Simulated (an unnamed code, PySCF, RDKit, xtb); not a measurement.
# Solving SnSeSF, step by step, part 2 of 2

Only the formula SnSeSF is given (odd number of electrons). Aim: find the structure of lowest free energy at 1000 K, then its properties.

xtb, the unnamed code and PySCF; isolated molecules.

### Step 12. Putting it together

Energies in kcal/mol from c453; G adds the thermal terms to the CCSD(T)/def2-SVP + MP2/def2-TZVPP - MP2/def2-SVP energy. The columns left of the relaxed level are at the tight-binding geometries.

```
label            SMILES     spin  GFN2-xTB  HF/STO-3G  r2SCAN-D4/def2-SVP  B3LYP-D3(BJ)/def2-SVP  HF/def2-SVP  MP2/def2-SVP  CCSD(T)/def2-SVP + MP2/def2-TZVPP - MP2/def2-SVP     G  share at equilibrium     T1
 c453  [F][Sn]1[S][Se]1  doublet       0.0        0.0                 0.0                    0.0          0.0           0.0                                               0.0   0.0                99.9 %  0.017
c023a  [F][Sn][S][Se] ‡  doublet       8.5       13.6                17.0                   14.4          5.8          17.5                                              16.3  14.8                 0.1 %  0.019
 c079  [F][Sn][Se][S] ‡  doublet      11.7        5.7                19.8                   17.5          9.8          21.3                                              21.0  19.1               < 0.1 %  0.020
```

‡ marks the bonded skeleton alone, with all bonds drawn single: no Lewis structure was assigned that passes a check against the bond lengths.

Lowest found: c453, `[F][Sn]1[S][Se]1`, a doublet of point group C1. Bond lengths: S2–Se3 2.170 Å, F1–Sn4 1.971 Å, Se3–Sn4 2.809 Å. Angles: S2–Se3–Sn4 63.6°, F1–Sn4–Se3 96.7°.

```xyz
4

F     1.3917    0.6269    0.9964
S    -1.5903    0.0966   -0.7657
Se   -0.3511   -1.6221   -1.2341
Sn    0.9807    0.8308   -0.9204
```

### Step 13. Density, orbitals and dipole (PBE0/def2-TZVPD)

input.yaml reads:

```yaml
crystal:
  periodic: [false, false, false]
  atoms:
    - {symbol: F, position_ang: [1.391734, 0.626886, 0.996444]}
    - {symbol: S, position_ang: [-1.590266, 0.096567, -0.765688]}
    - {symbol: Se, position_ang: [-0.351089, -1.622097, -1.234098]}
    - {symbol: Sn, position_ang: [0.980732, 0.830785, -0.920418]}
basis:
  gaussian: {orbitals: def2-TZVPD}
total_charge: 0
magnetization: {spin_polarized: true, initial_magnetization: 1}
hamiltonian: {xc: pbe0}
output: {forces: true, orbitals: {seedname: orbitals}}
```

The run is started by

```console
$ dft run input.yaml --threads 2 --pin off --max-ram 4350MiB --events-out events.jsonl --progress --plain --runs-dir runs
```

Log, shortened:

```text
Warning: RAYON_NUM_THREADS=2 ignored (pool sized by the plan → 2); use --threads N
Functional definition: PBE0
  name "PBE0"
[...]
1453 factors; their error is unknown
[...]
mean field -84723.60928788 eV, -3113.5352136046 hartree, gradient 3.5e-5 eV, S^2 0.757340; 2 other end points of the search recorded, 0 dependent functions left out
[...]
reference -84723.60933476 eV, -3113.5352153275 hartree; 41, 40 occupied and 158, 159 virtual orbitals, 1453 factors
Total energy: -84723.60933476 eV, -3113.5352153275 hartree
Atom 0 at     1.391734     0.626886     0.996444 Å, force    -0.114921     0.010030    -0.381859 eV/Å
Atom 1 at    -1.590266     0.096567    -0.765688 Å, force     0.827308    -0.490203    -0.172197 eV/Å
Atom 2 at    -0.351089    -1.622097    -1.234098 Å, force    -0.283225     0.866263     0.217148 eV/Å
Atom 3 at     0.980732     0.830785    -0.920418 Å, force    -0.429162    -0.386091     0.336908 eV/Å
Dipole moment:     0.114180     0.130850    -0.582762 e Å
```

Run time: 20 s. Hardware: 2 threads of Arm Neoverse V1, shared host; peak memory 0.88 GiB.

### Step 14. Frequencies after a tight-binding relaxation (GFN2-xTB)

start.xyz reads:

```xyz
4
c453
F      1.391734     0.626886     0.996444
S     -1.590266     0.096567    -0.765688
Se    -0.351089    -1.622097    -1.234098
Sn     0.980732     0.830785    -0.920418
```

The run is started by

```console
$ xtb start.xyz --gfn 2 --ohess tight --uhf 1
```

Log, shortened:

```text
* xtb version 6.7.1
[...]
          :  # basis functions                  34          :
[...]
          :  # electrons                        23          :
[...]
          :  Hamiltonian                  GFN2-xTB          :
[...]
          :  net charge                          0          :
          :  unpaired electrons                  1          :
[...]
   *** convergence criteria satisfied after 23 iterations ***
[...]
   *** GEOMETRY OPTIMIZATION CONVERGED AFTER 10 ITERATIONS ***
[...]
   *** convergence criteria satisfied after 3 iterations ***
[...]
         ::                     SUMMARY                     ::
         :::::::::::::::::::::::::::::::::::::::::::::::::::::
         :: total energy             -13.389807514407 Eh    ::
         :: gradient norm              0.000014202199 Eh/a0 ::
         :: HOMO-LUMO gap              2.925262370356 eV    ::
         ::.................................................::
         :: SCC energy               -13.396384149720 Eh    ::
         :: -> isotropic ES            0.011829421865 Eh    ::
         :: -> anisotropic ES          0.002904602864 Eh    ::
         :: -> anisotropic XC          0.000448432494 Eh    ::
         :: -> dispersion             -0.004161735156 Eh    ::
         :: repulsion energy           0.006576635313 Eh    ::
         :: add. restraining           0.000000000000 Eh    ::
         :: total charge               0.000000000000 e     ::
         :::::::::::::::::::::::::::::::::::::::::::::::::::::
[...]
        12        1.0005           -0.3826999             -10.4138 (HOMO)
        13                         -0.2751985              -7.4885 (LUMO)
[...]
     #   Z          covCN         q      C6AA      α(0)
     1   9          0.698    -0.349    12.904     4.241
     2  16          1.812    -0.136   146.751    20.390
     3  34          1.803     0.004   235.523    26.743
     4  50          2.369     0.481   392.570    40.405
[...]
molecular dipole:
                 x           y           z       tot (Debye)
 q only:        0.328       0.292      -1.360
   full:        0.868       1.029      -1.778       5.668
molecular quadrupole (traceless):
[...]
          | TOTAL ENERGY              -13.389807514408 Eh   |
          | TOTAL ENTHALPY            -13.379599894831 Eh   |
          | TOTAL FREE ENERGY         -13.419895222388 Eh   |
          | GRADIENT NORM               0.000014250593 Eh/α |
[...]
```

### Step 15. Electronic excitations (TD-B3LYP/def2-SVPD)

calc.py reads:

```python
# [F][Sn]1[S][Se]1
from pyscf import gto, dft, tdscf

mol = gto.M(
    atom='F 1.391734 0.626886 0.996444; S -1.590266 0.096567 -0.765688; Se -0.351089 -1.622097 -1.234098; Sn 0.980732 0.830785 -0.920418',
    charge=0,
    verbose=3,
    spin=1,
    ecp={'Sn': 'def2-svp'},
    basis='def2-svpd',
    max_memory=3100,
)

mf = dft.UKS(mol, xc='b3lyp')
mf = mf.density_fit(auxbasis='def2-universal-jkfit')
mf.max_cycle = 100
mf.grids.level = 2
mf.kernel()
if not mf.converged:
    mf = mf.newton().run(mf.mo_coeff, mf.mo_occ)

energy = mf.e_tot
print(f'total energy: {energy:.8f} hartree')

td = tdscf.TDA(mf)
td.nstates = 5
td.kernel()
td.analyze()
roots = td.e * 27.211386
osc = td.oscillator_strength()
print('state   eV      nm      f')
for i, (w, f) in enumerate(zip(roots, osc), 1):
    print('%3d %9.4f %8.1f %9.5f' % (i, w, 1239.842 / w, f))
```

The run is started by

```console
$ OMP_NUM_THREADS=2 python calc.py
```

Log:

```text
WARN: HOMO -0.597773794922656 >= LUMO -0.597773794922657

converged SCF energy = -3113.61778244625  <S^2> = 0.75475114  2S+1 = 2.0047455
total energy: -3113.61778245 hartree
Excitation energies (eV)
[1.15353785 2.30097527 3.06835162 3.54522721 3.56529751]

** Excitation energies and oscillator strengths **
state   eV      nm      f
  1    1.1535   1074.8   0.00001
  2    2.3010    538.8   0.00063
  3    3.0684    404.1   0.02200
  4    3.5452    349.7   0.00127
  5    3.5653    347.8   0.00104
```

The roots found:

```
excited state  energy (eV)  strength
            1        1.154    0.0000
            2        2.301    0.0006
            3        3.068    0.0220
            4        3.545    0.0013
            5        3.565    0.0010
```

### Step 16. The cation at the same geometry (PBE0/def2-TZVPD)

input.yaml, as its differences from that of step 13:

```diff
@@ -9,5 +9,3 @@
   gaussian: {orbitals: def2-TZVPD}
-total_charge: 0
-magnetization: {spin_polarized: true, initial_magnetization: 1}
-hamiltonian: {xc: pbe0}
-output: {forces: true, orbitals: {seedname: orbitals}}
+total_charge: 1
+hamiltonian: {xc: {name: PBE0}}
```

The run is started by

```console
$ dft run input.yaml --threads 2 --pin off --max-ram 4350MiB --events-out events.jsonl --progress --plain --runs-dir runs
```

Log:

```text
Warning: RAYON_NUM_THREADS=2 ignored (pool sized by the plan → 2); use --threads N
[... 2 set-up lines as earlier in the session ...]
  parameter a = 0.25
  parameter kappa = 0.804
  parameter beta = 0.06672455060314922
  exchange = (1 - a)*pbe_x(kappa = kappa, mu = beta*pi^2/3) + a*exact_x
  correlation = pbe_c(beta = beta)
1453 factors; their error is unknown
mean field evaluation 1: about -84703.4344 eV, gradient 7.9e1 eV
mean field evaluation 2: about -84464.1671 eV, gradient 2.5e2 eV
mean field evaluation 4: about -84705.4409 eV, gradient 5.3e1 eV
mean field evaluation 8: about -84713.9609 eV, gradient 4.2e-1 eV
mean field evaluation 16: about -84714.3557 eV, gradient 4.8e-3 eV
mean field -84714.35574192 eV, -3113.1951520628 hartree, gradient 5.4e-5 eV, S^2 0.000000; 0 other end points of the search recorded, 0 dependent functions left out
reference -84714.35578553 eV, -3113.1951536657 hartree; 40, 40 occupied and 159, 159 virtual orbitals, 1453 factors
Total energy: -84714.35578553 eV, -3113.1951536657 hartree
```

Run time: 6.6 s. Hardware: 2 threads of Arm Neoverse V1, shared host.

Difference from the parent: 9.25 eV. Only this spin of the product was run; a higher spin can lie lower.

### Step 17. The anion at the same geometry (PBE0/def2-TZVPD)

input.yaml, as its differences from that of step 16:

```diff
@@ -8,4 +8,8 @@
 basis:
-  gaussian: {orbitals: def2-TZVPD}
-total_charge: 1
-hamiltonian: {xc: {name: PBE0}}
+  gaussian:
+    orbitals: def2-TZVPD
+hamiltonian:
+  xc: pbe0
+total_charge: -1
+scf:
+  lower_state_search: "off"
```

The run is started by

```console
$ dft run input.yaml --threads 2 --pin off --max-ram 4350MiB --events-out events.jsonl --progress --plain --runs-dir runs
```

Log, shortened:

```text
Warning: RAYON_NUM_THREADS=2 ignored (pool sized by the plan → 2); use --threads N
[... 2 set-up lines as earlier in the session ...]
[...]
1453 factors; their error is unknown
[...]
mean field -84726.04846367 eV, -3113.6248516615 hartree, gradient 5.6e-6 eV, S^2 0.000000; 0 other end points of the search recorded, 0 dependent functions left out
reference -84726.04850229 eV, -3113.6248530809 hartree; 41, 41 occupied and 158, 158 virtual orbitals, 1453 factors
Total energy: -84726.04850229 eV, -3113.6248530809 hartree
Checks for a lower state left out: stability, starts, cluster_reference, orbital_swaps, neighbouring_geometries, increment
```

Run time: 3.9 s. Hardware: 2 threads of Arm Neoverse V1, shared host.

Parent less the species with the added electron: 2.44 eV.

### Step 18. The quartet at the same geometry (PBE0/def2-TZVPD)

input.yaml reads:

```yaml
crystal:
  periodic: [false, false, false]
  atoms:
    - symbol: F
      position_ang: [1.391734, 0.626886, 0.996444]
    - symbol: S
      position_ang: [-1.590266, 0.096567, -0.765688]
    - symbol: Se
      position_ang: [-0.351089, -1.622097, -1.234098]
    - symbol: Sn
      position_ang: [0.980732, 0.830785, -0.920418]
basis:
  gaussian: {orbitals: def2-TZVPD}
magnetization: {spin_polarized: true, initial_magnetization: 3}
hamiltonian: {xc: {name: PBE0}}
```

The run is started by

```console
$ dft run input.yaml --threads 2 --pin off --max-ram 4350MiB --events-out events.jsonl --progress --plain --runs-dir runs
```

Log, shortened:

```text
Warning: RAYON_NUM_THREADS=2 ignored (pool sized by the plan → 2); use --threads N
[... 7 set-up lines as earlier in the session ...]
1453 factors; their error is unknown
mean field evaluation 1: about -84715.9710 eV, gradient 3.2e1 eV
mean field evaluation 2: about -84684.7914 eV, gradient 9.5e1 eV
mean field evaluation 4: about -84719.6159 eV, gradient 3.4e0 eV
mean field evaluation 8: about -84719.6891 eV, gradient 2.9e-1 eV
mean field evaluation 16: about -84720.1165 eV, gradient 2.3e-1 eV
mean field evaluation 32: about -84719.9884 eV, gradient 9.1e-1 eV
mean field -84720.11660690 eV, -3113.4068599460 hartree, gradient 1.8e-5 eV, S^2 3.766446; 7 other end points of the search recorded, 0 dependent functions left out
reference -84720.11665687 eV, -3113.4068617826 hartree; 42, 39 occupied and 157, 160 virtual orbitals, 1453 factors
Total energy: -84720.11665687 eV, -3113.4068617826 hartree
```

It took 64 s on 2 threads of Arm Neoverse V1, shared host; peak memory 1.3 GiB.

It lies 3.49 eV above the doublet.

### Step 19. Outcome

The summary covers parts 1 to 2.

| quantity | value |
| --- | --- |
| lowest structure found | [F][Sn]1[S][Se]1, doublet, C1 |
| next finalist | [F][Sn][S][Se] ‡, doublet, 14.8 kcal/mol higher in G |
| share at equilibrium, among the finalists | 99.9 % |
| funnel | 28 starts, 11 minima at GFN2-xTB, 5 screening runs, 4 relaxed, 3 ranked |
| harmonic wavenumbers, lowest and highest (B3LYP-D3(BJ)/def2-SVP) | 95 and 593 cm⁻¹ |
| rotational constants, same geometry | 0.1057, 0.03378, 0.03123 cm⁻¹ |
| dipole moment (PBE0/def2-TZVPD) | 2.92 D |
| HOMO energy (highest over α and β) (PBE0/def2-TZVPD) | -7.24 eV |
| LUMO energy (lowest over α and β) (PBE0/def2-TZVPD) | -4.20 eV |
| lowest excitation (TD-B3LYP/def2-SVPD) | 1.15 eV (f = 0.000) |
| strongest of the states computed, same level | 3.07 eV (f = 0.022) |
| vertical ionisation energy (to the singlet cation) | 9.25 eV |
| vertical electron affinity | 2.44 eV |
| vertical quartet less doublet | +3.49 eV |

`[F][Sn]1[S][Se]1` comes out lowest. Among the finalists first place is clear (14.8 kcal/mol); structures outside the list aren't covered. GFN2-xTB, HF/STO-3G, r2SCAN-D4/def2-SVP, B3LYP-D3(BJ)/def2-SVP, HF/def2-SVP and MP2/def2-SVP already put its bonding pattern lowest among the structures in one piece. Spin-orbit coupling, which matters for elements this heavy, is left out. Lowest found is not proven lowest: the search is finite, and each finalist counts with one conformer.

‡ marks the bonded skeleton alone, with all bonds drawn single: no Lewis structure was assigned that passes a check against the bond lengths.
